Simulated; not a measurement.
# HSE06/cc-pVDZ run of SiCNClF2 (SMILES N#C[Si](F)(F)Cl)

Aim: the vertical ionisation energy of SiCNClF2 at HSE06/cc-pVDZ, from 2 runs. 

The calculation is run with an electronic-structure code.

134 further runs of the same task are left out: 4 that didn't finish, 130 set aside as unsound or not needed. Runs told in other sessions of the task aren't counted.

## Step 1: The molecule

SiCNClF2: 6 atoms, total charge 0, spin state singlet. As SMILES, `N#C[Si](F)(F)Cl`. The shape is that of a PBE0-D4/def2-TZVP optimisation.

Bond lengths: N1–C2 1.150 Å, C2–Si3 1.827 Å, Si3–F4 1.567 Å, Si3–F5 1.567 Å, Si3–Cl6 1.998 Å. Angles: N1–C2–Si3 179.1°, C2–Si3–F4 108.2°, C2–Si3–F5 108.2°, C2–Si3–Cl6 110.3°, F4–Si3–F5 108.8°, F4–Si3–Cl6 110.6°, F5–Si3–Cl6 110.6°.

## Step 2: The energy at HSE06/cc-pVDZ

Input file job.yaml:

```yaml
crystal:
  periodic: [false, false, false]
  atoms:
    - {symbol: "N", position_ang: [1.925400, -1.092200, 1.077400]}
    - {symbol: C, position_ang: [1.030100, -0.609300, 0.540000]}
    - {symbol: Si, position_ang: [-0.394400, 0.176700, -0.290300]}
    - {symbol: F, position_ang: [-1.487900, -0.920300, -0.527700]}
    - {symbol: F, position_ang: [0.087600, 0.719200, -1.679000]}
    - {symbol: Cl, position_ang: [-1.118900, 1.661900, 0.833400]}
basis:
  gaussian:
    orbitals: cc-pVDZ
hamiltonian:
  xc: {name: HSE06}
accuracy: high
output: {orbitals: {seedname: orbitals}}
```

Started as:

```sh
$ dft run job.yaml --threads 1 --pin off --max-ram 3480MiB --events-out events.jsonl --progress --plain --runs-dir runs
```

Log:

```text
Warning: RAYON_NUM_THREADS=1 ignored (pool sized by the plan → 1); use --threads N
Functional definition: HSE06
  name "HSE06"
  parameter a = 0.25
  parameter omega = 0.11/bohr
  exchange = pbe_x - a*pbe_x_sr(omega) + a*exact_x_sr(omega)
  correlation = pbe_c
1986 factors; integrals over basis functions are off by at most 3.1e-9 eV
91 factors; integrals over basis functions are off by at most 1.1e-9 eV
mean field evaluation 1: about -28344.1457 eV, gradient 4.9e1 eV
mean field evaluation 2: about -28334.7183 eV, gradient 8.3e1 eV
mean field evaluation 4: about -28348.6469 eV, gradient 4.0e0 eV
mean field evaluation 8: about -28348.8938 eV, gradient 9.6e-1 eV
mean field evaluation 16: about -28348.8959 eV, gradient 7.6e-5 eV
mean field -28348.89591947 eV, -1041.8027094686 hartree, gradient 4.7e-8 eV, S^2 0.000000; 0 other end points of the search recorded, 0 dependent functions left out
reference -28348.89592231 eV, -1041.8027095731 hartree; 31, 31 occupied and 61, 61 virtual orbitals, 1986 factors
Total energy: -28348.89592231 eV, -1041.8027095731 hartree
```

Wall time 10 s (1 thread of Arm Neoverse V1, shared host); peak memory 0.35 GiB.

## Step 3: The doublet cation

Input file input.yaml:

```yaml
crystal:
  periodic: [false, false, false]
  atoms:
    - {symbol: N, position_ang: [1.925400, -1.092200, 1.077400]}
    - {symbol: C, position_ang: [1.030100, -0.609300, 0.540000]}
    - {symbol: Si, position_ang: [-0.394400, 0.176700, -0.290300]}
    - {symbol: F, position_ang: [-1.487900, -0.920300, -0.527700]}
    - {symbol: F, position_ang: [0.087600, 0.719200, -1.679000]}
    - {symbol: Cl, position_ang: [-1.118900, 1.661900, 0.833400]}
basis:
  gaussian:
    orbitals: cc-pVDZ
total_charge: 1
magnetization:
  spin_polarized: true
  initial_magnetization: 1
hamiltonian:
  xc: {name: HSE06}
accuracy: high
output:
  orbitals: {seedname: orbitals}
```

Started as:

```sh
$ dft run input.yaml --threads 1 --pin off --max-ram 3480MiB --events-out events.jsonl --progress --plain --runs-dir runs
```

Log:

```text
Warning: RAYON_NUM_THREADS=1 ignored (pool sized by the plan → 1); use --threads N
Functional definition: HSE06
  name "HSE06"
  parameter a = 0.25
  parameter omega = 0.11/bohr
  exchange = pbe_x - a*pbe_x_sr(omega) + a*exact_x_sr(omega)
  correlation = pbe_c
1988 factors; integrals over basis functions are off by at most 3.1e-9 eV
91 factors; integrals over basis functions are off by at most 1.1e-9 eV
mean field evaluation 1: about -28324.4243 eV, gradient 5.3e1 eV
mean field evaluation 2: about -28279.2065 eV, gradient 1.1e2 eV
mean field evaluation 4: about -28330.6450 eV, gradient 2.8e1 eV
mean field evaluation 8: about -28335.8156 eV, gradient 1.5e0 eV
mean field evaluation 16: about -28336.1794 eV, gradient 3.3e-1 eV
mean field evaluation 32: about -28336.1816 eV, gradient 1.9e-3 eV
mean field evaluation 64: about -28334.7857 eV, gradient 1.1e1 eV
mean field evaluation 96: about -28336.0787 eV, gradient 3.5e0 eV
mean field -28336.18159453 eV, -1041.3354666451 hartree, gradient 8.6e-8 eV, S^2 0.762458; 9 other end points of the search recorded, 0 dependent functions left out
reference -28336.18159737 eV, -1041.3354667496 hartree; 31, 30 occupied and 61, 62 virtual orbitals, 1988 factors
Total energy: -28336.18159737 eV, -1041.3354667496 hartree
```

It took 62 s on 1 thread of Arm Neoverse V1, shared host; peak memory 0.61 GiB.

## Step 4: Outcome

Level: HSE06/cc-pVDZ.

```
                                          quantity           value
                    singlet SiCNClF2: total energy  -1041.80271 Eh
                     singlet SiCNClF2: HOMO energy       -10.00 eV
                     singlet SiCNClF2: LUMO energy        -1.57 eV
                   singlet SiCNClF2: HOMO–LUMO gap         8.43 eV
                      doublet cation: total energy  -1041.33547 Eh
doublet cation: HOMO energy (highest over α and β)       -16.55 eV
 doublet cation: LUMO energy (lowest over α and β)       -15.41 eV
                              doublet cation: ⟨S²⟩           0.762
vertical ionisation energy (to the doublet cation)       12.714 eV
```

**Reading.** Removing an electron at fixed nuclei costs 12.71 eV (293 kcal/mol). −ε(HOMO) before ionisation, 10.00 eV, is 2.71 eV below this ionisation energy.
